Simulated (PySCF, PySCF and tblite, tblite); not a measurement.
**C6H6O3: telling isomers apart by computed NMR**

Aim: see whether computed shieldings tell isomers of C6H6O3 apart.

Computed with tblite 0.8.0 (tight binding) and PySCF 2.14.0 (DFT, with response routines of our own); each step states its level. Atoms count from 0 throughout.

### Step 1. The molecule as given

15 atoms, charge 0, multiplicity 1; geometry from: MMFF94s geometry. This is the first candidate.

Bonds of the start (Å): C0–C1 1.51, C0–H10 1.09, C0–H11 1.09, C0–H9 1.09, C1–C2 1.33, C1–O8 1.39, C2–C3 1.49, C2–H12 1.08, C3–C5 1.48, C3–O4 1.21, C5–C6 1.33, C5–H13 1.07, C6–O7 1.37, C6–O8 1.39, O7–H14 0.96.

### Step 2. GFN2-xTB relaxation, isomer A, conformer 1

What the job is given:

```
{"job": {"xc": "GFN2-xTB", "basis": "xTB", "kind": "relax"}, "charge": 0, "multiplicity": 1}
C      2.317000    -0.231100     0.103600
C      0.836500     0.052200     0.010700
C      0.346800     1.274000    -0.147900
C     -1.125300     1.454300    -0.230200
O     -1.631500     2.549000    -0.370200
C     -1.947300     0.231200    -0.098900
C     -1.328600    -0.939800     0.068500
O     -2.073300    -2.084400     0.195600
O      0.049700    -1.084400     0.137000
H      2.606400    -0.913800    -0.690200
H      2.548400    -0.692700     1.064700
H      2.901000     0.682000     0.011300
H      0.937400     2.171100    -0.233200
H     -3.012700     0.333700    -0.147900
H     -1.428900    -2.793300     0.305100
```

Run with:

```sh
$ OMP_NUM_THREADS=1 python ens_run.py task.json out
```

The driver reads the study from task.json and runs its stages one after another.

Standard output:

```text
step      E/eV     max force
  0    -764.24985    1.738
  1    -764.33448    0.842
  2    -764.37419    0.644
  3    -764.40877    0.459
  4    -764.42096    0.301
  5    -764.42777    0.198
  6    -764.43178    0.182
  7    -764.43390    0.150
  8    -764.43594    0.122
  9    -764.43817    0.154
 10    -764.44036    0.114
 11    -764.44176    0.094
 12    -764.44245    0.086
 13    -764.44290    0.086
 14    -764.44344    0.081
 15    -764.44431    0.083
 16    -764.44503    0.061
 17    -764.44546    0.054
 18    -764.44573    0.046
 19    -764.44596    0.039
 20    -764.44596    0.039
 21    -764.44607    0.031
 22    -764.44621    0.030
 23    -764.44627    0.034
 24    -764.44637    0.026
 25    -764.44646    0.021
 26    -764.44648    0.017
 27    -764.44652    0.019
 28    -764.44655    0.018
 29    -764.44658    0.015
 30    -764.44660    0.012
 31    -764.44662    0.010
 32    -764.44663    0.011
 33    -764.44664    0.008
 34    -764.44664    0.007
 35    -764.44665    0.007
 36    -764.44665    0.006
 37    -764.44666    0.006
 38    -764.44666    0.008
 39    -764.44667    0.008
 40    -764.44667    0.006
 41    -764.44667    0.002
```

Relaxing gained 0.197 eV and moved the atoms by 0.06 Å on average (rms).

GFN2-xTB relaxation, isomer A, conformer 2:

What the job is given:

```
{"job": {"xc": "GFN2-xTB", "basis": "xTB", "kind": "relax"}, "charge": 0, "multiplicity": 1}
C     -2.395900    -0.303900     0.207000
C     -0.950400    -0.013800     0.035600
C     -0.462300     1.153000    -0.385800
C      0.983400     1.337200    -0.521400
O      1.471900     2.380000    -0.897300
C      1.826700     0.183000    -0.148200
C      1.250900    -0.942600     0.273800
O      2.008500    -2.041600     0.637300
O     -0.119300    -1.084400     0.385700
H     -3.027300     0.557900    -0.064100
H     -2.629700    -0.556900     1.247600
H     -2.702600    -1.148000    -0.422600
H     -1.102200     1.998300    -0.648200
H      2.903400     0.318900    -0.242100
H      2.940600    -1.829200     0.520900
```

Standard output:

```text
step      E/eV     max force
  0    -764.12594    1.591
  1    -764.19559    1.042
  2    -764.23665    0.737
  3    -764.28880    0.656
  4    -764.31509    0.456
  5    -764.32732    0.366
  6    -764.33506    0.224
  7    -764.34021    0.176
  8    -764.34386    0.178
  9    -764.34647    0.137
 10    -764.34901    0.132
 11    -764.35075    0.106
 12    -764.35196    0.106
 13    -764.35311    0.097
 14    -764.35444    0.128
 15    -764.35573    0.135
 16    -764.35663    0.084
 17    -764.35713    0.047
 18    -764.35746    0.045
 19    -764.35776    0.044
 20    -764.35806    0.047
 21    -764.35832    0.041
 22    -764.35851    0.038
 23    -764.35851    0.038
 24    -764.35857    0.024
 25    -764.35863    0.018
 26    -764.35865    0.017
 27    -764.35869    0.020
 28    -764.35873    0.023
 29    -764.35875    0.019
 30    -764.35877    0.016
 31    -764.35878    0.009
 32    -764.35879    0.009
 33    -764.35880    0.007
 34    -764.35880    0.008
 35    -764.35880    0.006
 36    -764.35881    0.005
 37    -764.35881    0.003
```

The energy fell by 0.233 eV, and the atoms moved 0.08 Å (root mean square).

### Step 3. Shieldings, isomer A, conformer 1: PBE0/pcSseg-1 in acetone

What the job is given:

```
{"job": {"xc": "PBE0", "basis": "pcSseg-1", "solvent": "acetone", "kind": "nmr", "pop": true}, "charge": 0, "multiplicity": 1}
C      2.276087    -0.263468     0.108482
C      0.820773     0.058633     0.019150
C      0.294585     1.278584    -0.151486
C     -1.152958     1.501473    -0.228589
O     -1.650739     2.602196    -0.383333
C     -1.919480     0.271040    -0.100664
C     -1.299419    -0.910334     0.068804
O     -1.951672    -2.072917     0.192693
O      0.040829    -1.054574     0.132526
H      2.552319    -0.959478    -0.682124
H      2.493930    -0.739838     1.063166
H      2.867633     0.640500     0.014460
H      0.934603     2.140850    -0.237878
H     -2.993833     0.309850    -0.142228
H     -1.317072    -2.794527     0.305109
```

Standard output:

```text
coarse grid: 13496 points
cycle   1  E = -457.0778813775  dE =  1.882e+00  |g| = 1.037e+00  |ddm| = 3.758e+00
cycle   2  E = -456.6374623294  dE =  4.404e-01  |g| = 1.803e+00  |ddm| = 3.349e+00
cycle   3  E = -457.2694833660  dE = -6.320e-01  |g| = 2.722e-01  |ddm| = 2.671e+00
cycle   4  E = -457.2832789323  dE = -1.380e-02  |g| = 8.364e-02  |ddm| = 3.008e-01
cycle   5  E = -457.2843625610  dE = -1.084e-03  |g| = 2.323e-02  |ddm| = 6.754e-02
cycle   6  E = -457.2844727329  dE = -1.102e-04  |g| = 5.726e-03  |ddm| = 1.880e-02
cycle   7  E = -457.2844783437  dE = -5.611e-06  |g| = 2.342e-03  |ddm| = 5.010e-03
final grid: 133104 points
cycle   8  E = -457.3684438978  dE = -8.738e-06  |g| = 1.721e-02  |ddm| = 3.302e-02
cycle   9  E = -457.3683357785  dE =  1.081e-04  |g| = 2.979e-02  |ddm| = 3.796e-02
cycle  10  E = -457.3684969996  dE = -1.612e-04  |g| = 2.212e-03  |ddm| = 2.626e-02
cycle  11  E = -457.3684979170  dE = -9.175e-07  |g| = 3.464e-04  |ddm| = 1.919e-03
cycle  12  E = -457.3684979336  dE = -1.652e-08  |g| = 1.564e-04  |ddm| = 3.722e-04
cycle  13  E = -457.3684979385  dE = -4.919e-09  |g| = 4.588e-05  |ddm| = 1.655e-04
cycle  14  E = -457.3684979389  dE = -4.501e-10  |g| = 1.199e-05  |ddm| = 4.919e-05
converged SCF energy = -457.3684979389

GIAO shielding tensors (ppm)
atom      isotropic    diamagn.    paramagn.     s11        s22        s33       span
  0 C      164.666     246.709     -82.043    148.089    156.266    189.644     41.555
  1 C       15.757     255.512    -239.754    -87.457     35.158     99.572    187.029
  2 C       67.398     258.043    -190.645    -17.710     80.545    139.358    157.068
  3 C        3.692     245.624    -241.931    -74.361    -26.148    111.586    185.946
  4 O     -126.524     401.522    -528.046   -530.684   -202.542    353.655    884.339
  5 C       91.371     257.963    -166.592     36.793     89.563    147.758    110.964
  6 C       13.054     251.157    -238.103    -75.750     33.711     81.201    156.951
  7 O      197.995     388.628    -190.632    143.811    203.393    246.783    102.972
  8 O       93.277     406.420    -313.144    -11.289     32.448    258.671    269.961
  9 H       29.164      28.042       1.121     25.153     27.351     34.987      9.835
 10 H       29.162      28.043       1.119     25.152     27.346     34.987      9.834
 11 H       29.439      28.545       0.894     24.935     28.329     35.054     10.119
 12 H       25.513      33.093      -7.579     23.391     24.218     28.932      5.541
 13 H       26.012      30.178      -4.166     23.115     26.580     28.341      5.226
 14 H       25.796      31.428      -5.632     18.532     23.707     35.150     16.618
```

Wall time 24 s (1 thread of Arm Neoverse V1, shared host).

Key values: HOMO -7.23 eV, LUMO -0.89 eV; dipole 8.13 D.

### Step 4. Shieldings, isomer A, conformer 2: PBE0/pcSseg-1 in acetone

What the job is given:

```
{"job": {"xc": "PBE0", "basis": "pcSseg-1", "solvent": "acetone", "kind": "nmr", "pop": false}, "charge": 0, "multiplicity": 1}
C     -2.360268    -0.337549     0.218958
C     -0.915072    -0.008710     0.041145
C     -0.427184     1.163359    -0.391958
C      1.010267     1.398007    -0.536950
O      1.487794     2.448782    -0.927252
C      1.804346     0.236227    -0.162642
C      1.213722    -0.897139     0.261951
O      1.852926    -2.022781     0.631138
O     -0.110914    -1.053025     0.373753
H     -2.978370     0.511144    -0.052770
H     -2.552475    -0.609930     1.255273
H     -2.623816    -1.192264    -0.401607
H     -1.090934     1.972245    -0.647539
H      2.877958     0.307172    -0.234075
H      2.807604    -1.907548     0.550661
```

Standard output:

```text
coarse grid: 13496 points
cycle   1  E = -457.0775897194  dE =  1.890e+00  |g| = 1.038e+00  |ddm| = 3.745e+00
cycle   2  E = -456.6406912242  dE =  4.369e-01  |g| = 1.801e+00  |ddm| = 3.255e+00
cycle   3  E = -457.2693580195  dE = -6.287e-01  |g| = 2.680e-01  |ddm| = 2.563e+00
cycle   4  E = -457.2827084060  dE = -1.335e-02  |g| = 8.510e-02  |ddm| = 2.930e-01
cycle   5  E = -457.2838323910  dE = -1.124e-03  |g| = 2.359e-02  |ddm| = 6.809e-02
cycle   6  E = -457.2839453633  dE = -1.130e-04  |g| = 5.772e-03  |ddm| = 1.910e-02
cycle   7  E = -457.2839511494  dE = -5.786e-06  |g| = 2.380e-03  |ddm| = 5.474e-03
final grid: 133104 points
cycle   8  E = -457.3681846721  dE = -7.966e-06  |g| = 1.737e-02  |ddm| = 3.199e-02
cycle   9  E = -457.3680716336  dE =  1.130e-04  |g| = 3.028e-02  |ddm| = 3.890e-02
cycle  10  E = -457.3682391653  dE = -1.675e-04  |g| = 2.157e-03  |ddm| = 2.669e-02
cycle  11  E = -457.3682400459  dE = -8.806e-07  |g| = 3.702e-04  |ddm| = 1.844e-03
cycle  12  E = -457.3682400653  dE = -1.937e-08  |g| = 1.594e-04  |ddm| = 4.000e-04
cycle  13  E = -457.3682400704  dE = -5.115e-09  |g| = 4.554e-05  |ddm| = 1.704e-04
cycle  14  E = -457.3682400709  dE = -4.655e-10  |g| = 1.257e-05  |ddm| = 5.137e-05
converged SCF energy = -457.3682400709

GIAO shielding tensors (ppm)
atom      isotropic    diamagn.    paramagn.     s11        s22        s33       span
  0 C      164.514     245.974     -81.461    147.965    155.988    189.589     41.624
  1 C       15.879     255.514    -239.636    -88.729     35.374    100.991    189.720
  2 C       67.538     258.269    -190.731    -17.430     80.603    139.440    156.871
  3 C        3.630     246.319    -242.689    -72.665    -28.112    111.668    184.333
  4 O     -123.807     402.173    -525.980   -525.957   -198.544    353.080    879.037
  5 C       89.458     261.803    -172.345     33.376     93.027    141.972    108.597
  6 C       12.170     247.863    -235.693    -79.719     34.830     81.399    161.118
  7 O      192.709     389.789    -197.080    128.858    205.428    243.840    114.983
  8 O       97.234     403.047    -305.813    -13.025     23.887    280.840    293.865
  9 H       29.406      28.180       1.226     24.886     28.333     35.000     10.114
 10 H       29.136      27.448       1.688     25.118     27.307     34.984      9.866
 11 H       29.136      27.445       1.692     25.119     27.306     34.984      9.866
 12 H       25.494      33.084      -7.590     23.349     24.208     28.925      5.576
 13 H       26.037      31.762      -5.725     23.127     26.387     28.597      5.470
 14 H       25.521      28.803      -3.282     18.216     23.618     34.729     16.513
```

Run time: 22 s. Hardware: 1 thread of Arm Neoverse V1, shared host.

This run: HOMO -7.25 eV, LUMO -0.89 eV; dipole 5.01 D.

### Step 5. Boltzmann average, isomer A: properties at PBE0/pcSseg-1 in acetone

What the job is given:

```
{"job": {"study": "conf", "smiles": "Cc1cc(=O)cc(O)o1", "search": {"seed": 1169, "n_embed": 60, "ff_keep": 14, "window": 2.5, "nmax": 6, "temps": [250, 298.15, 350], "t_ref": 298.15, "order": 0.002}, "level": {"nmr": {"xc": "PBE0", "basis": "pcSseg-1", "solvent": "acetone"}}, "kind": "conf"}, "charge": 0, "multiplicity": 1}
C      2.276087    -0.263468     0.108482
C      0.820773     0.058633     0.019150
C      0.294585     1.278584    -0.151486
C     -1.152958     1.501473    -0.228589
O     -1.650739     2.602196    -0.383333
C     -1.919480     0.271040    -0.100664
C     -1.299419    -0.910334     0.068804
O     -1.951672    -2.072917     0.192693
O      0.040829    -1.054574     0.132526
H      2.552319    -0.959478    -0.682124
H      2.493930    -0.739838     1.063166
H      2.867633     0.640500     0.014460
H      0.934603     2.140850    -0.237878
H     -2.993833     0.309850    -0.142228
H     -1.317072    -2.794527     0.305109
```

Standard output:

```text
conformer  sym    E(xTB)   E(DFT)   G(298.15 K)  weight  dipole/D
    1     Cs      0.000    0.000    0.000   0.5955    8.133
    2     Cs      2.026    0.159    0.229   0.4045    5.005

mean shielding (ppm) by class
class atoms           250 K   298.15 K      350 K
  0 C  0            164.607    164.605    164.603
  1 C  1             15.804     15.806     15.808
  2 C  2             67.452     67.454     67.456
  3 C  3              3.668      3.667      3.667
  4 O  4            -125.47   -125.425    -125.39
  5 C  5              90.63     90.598     90.573
  6 C  6             12.711     12.696     12.685
  7 O  7            195.946    195.857    195.789
  8 O  8             94.811     94.877     94.928
  9 H  9,10,11       29.244     29.243     29.243
 10 H  12            25.506     25.505     25.505
 11 H  13            26.022     26.022     26.022
 12 H  14             25.69     25.685     25.681
```

The search (ETKDG and KDG, MMFF94s, GFN2-xTB) embedded 60 structures, kept 2 distinct ones after the force field and 2 after xTB; 2 were carried on (window 2.5 kcal/mol at the search's own energies). Energies: PBE0/pcSseg-1 in acetone with D3(BJ).

The conformers at 298 K:

```
no.  group  mirror pair  ΔE xTB  ΔE DFT    ΔG  weight (%)  μ (D)  O8–C6–O7–H14 (°)     A, B, C (GHz)
  1     Cs           no    0.00    0.00  0.00        59.5   8.13                 0  2.01, 1.81, 0.96
  2     Cs           no    2.03    0.16  0.23        40.5   5.00              -180  2.00, 1.82, 0.96
```

Energies in kcal/mol. ΔG holds xTB vibrations and rotation, symmetry numbers and mirror pairs.

Weights (%) by temperature:

```
no.  250 K  298 K  350 K
  1   61.2   59.5   58.3
  2   38.8   40.5   41.7
```

How the weights hang on the way they are made:

```
                      scheme    1   2  mean μ (D)
             DFT free energy   60  40        6.87
DFT energy, symmetry counted   57  43        6.78
            DFT energy alone   57  43        6.78
xTB energy, symmetry counted   97   3        8.03
             xTB free energy   97   3        8.04
       lowest conformer only  100   0        8.13
               equal weights   50  50        6.57
```

Shifts against references run at the same level (1H TMS 31.69, 13C TMS 187.8, 17O H2O 343.9 ppm of shielding), by class of atoms, at 298 K:

```
       atoms                                          environment  no. 1  no. 2  average
          C3                                 ring carbonyl carbon  184.1  184.2    184.2
          C6                       aromatic carbon bearing oxygen  174.8  175.7    175.1
          C1  substituted aromatic carbon next to the ring oxygen  172.1  171.9    172.0
          C2                                          aromatic CH  120.4  120.3    120.4
          C5                                          aromatic CH   96.5   98.4     97.2
          C0                    methyl carbon on an aromatic ring   23.2   23.3     23.2
         H12                           hydrogen on an aromatic CH   6.18   6.20     6.19
         H14                     hydrogen on a phenol-type oxygen   5.89   6.17     6.01
         H13                           hydrogen on an aromatic CH   5.68   5.65     5.67
H9, H10, H11      hydrogen on a methyl carbon on an aromatic ring   2.44   2.46     2.45
          O4                                      carbonyl oxygen  470.5  467.7    469.4
          O8                                 aromatic ring oxygen  250.7  246.7    249.1
          O7                                   phenol-type oxygen  145.9  151.2    148.1
```

Effective distances for nuclear Overhauser effects, ⟨r⁻⁶⟩^(−1/6) over all pairs of two classes (Å): H13···H14 2.68; H9···H12 2.85.

### Step 6. GFN2-xTB relaxation, isomer B, conformer 1

What the job is given:

```
{"job": {"xc": "GFN2-xTB", "basis": "xTB", "kind": "relax"}, "charge": 0, "multiplicity": 1}
C     -2.358600     0.002500     0.170500
C     -0.884300    -0.069800     0.103800
C     -0.132500    -1.031000     0.700100
O      1.228500    -1.099300     0.639000
C      1.916500    -0.137200    -0.047000
O      3.283200    -0.239100    -0.090600
C      1.315500     0.878500    -0.690200
C     -0.148300     0.980700    -0.639800
O     -0.733900     1.887200    -1.211700
H     -2.798400    -0.045100    -0.831200
H     -2.687000     0.941600     0.636900
H     -2.797700    -0.820800     0.756100
H     -0.555300    -1.844100     1.285200
H      3.493800    -1.037600     0.429100
H      1.854100     1.641500    -1.232200
```

Standard output:

```text
step      E/eV     max force
  0    -764.23139    1.938
  1    -764.31108    0.905
  2    -764.34217    0.621
  3    -764.36818    0.304
  4    -764.38021    0.305
  5    -764.38772    0.228
  6    -764.39162    0.185
  7    -764.39389    0.146
  8    -764.39543    0.105
  9    -764.39684    0.148
 10    -764.39818    0.103
 11    -764.39933    0.099
 12    -764.39994    0.071
 13    -764.40022    0.038
 14    -764.40022    0.038
 15    -764.40033    0.031
 16    -764.40054    0.029
 17    -764.40060    0.027
 18    -764.40069    0.024
 19    -764.40077    0.026
 20    -764.40084    0.028
 21    -764.40090    0.027
 22    -764.40094    0.016
 23    -764.40097    0.014
 24    -764.40099    0.012
 25    -764.40101    0.010
 26    -764.40102    0.012
 27    -764.40103    0.009
 28    -764.40104    0.008
 29    -764.40105    0.007
 30    -764.40105    0.006
 31    -764.40106    0.008
 32    -764.40106    0.006
 33    -764.40107    0.004
 34    -764.40107    0.004
```

Gain 0.170 eV; displacement 0.05 Å root mean square.

**GFN2-xTB relaxation, isomer B, conformer 2**

What the job is given:

```
{"job": {"xc": "GFN2-xTB", "basis": "xTB", "kind": "relax"}, "charge": 0, "multiplicity": 1}
C     -2.370500     0.131600     0.245900
C     -0.932100    -0.009700    -0.066700
C     -0.421800    -0.520200    -1.190100
O      0.903900    -0.648900    -1.488300
C      1.834900    -0.256100    -0.529500
O      3.157600    -0.418500    -0.880300
C      1.481900     0.269400     0.641000
C      0.056200     0.427700     0.971400
O     -0.290100     0.894000     2.044200
H     -3.007900    -0.221400    -0.575500
H     -2.631600     1.183700     0.423700
H     -2.650200    -0.446300     1.139300
H     -1.038000    -0.870000    -2.009600
H      3.723300    -0.104900    -0.149000
H      2.180100     0.597600     1.401900
```

Standard output:

```text
step      E/eV     max force
  0    -764.08196    1.697
  1    -764.16982    1.179
  2    -764.20744    0.500
  3    -764.24407    0.643
  4    -764.26955    0.616
  5    -764.28138    0.347
  6    -764.28937    0.199
  7    -764.29399    0.166
  8    -764.29695    0.163
  9    -764.29940    0.142
 10    -764.30087    0.092
 11    -764.30173    0.074
 12    -764.30223    0.063
 13    -764.30253    0.045
 14    -764.30273    0.033
 15    -764.30273    0.033
 16    -764.30282    0.031
 17    -764.30300    0.029
 18    -764.30307    0.028
 19    -764.30319    0.040
 20    -764.30331    0.036
 21    -764.30339    0.028
 22    -764.30347    0.022
 23    -764.30353    0.020
 24    -764.30359    0.024
 25    -764.30364    0.018
 26    -764.30367    0.014
 27    -764.30369    0.013
 28    -764.30370    0.011
 29    -764.30371    0.010
 30    -764.30372    0.007
 31    -764.30373    0.007
 32    -764.30374    0.006
 33    -764.30374    0.005
 34    -764.30374    0.005
 35    -764.30375    0.006
 36    -764.30375    0.005
 37    -764.30375    0.003
```

Gain 0.222 eV; displacement 0.06 Å root mean square.

[end of part 1 of 4]
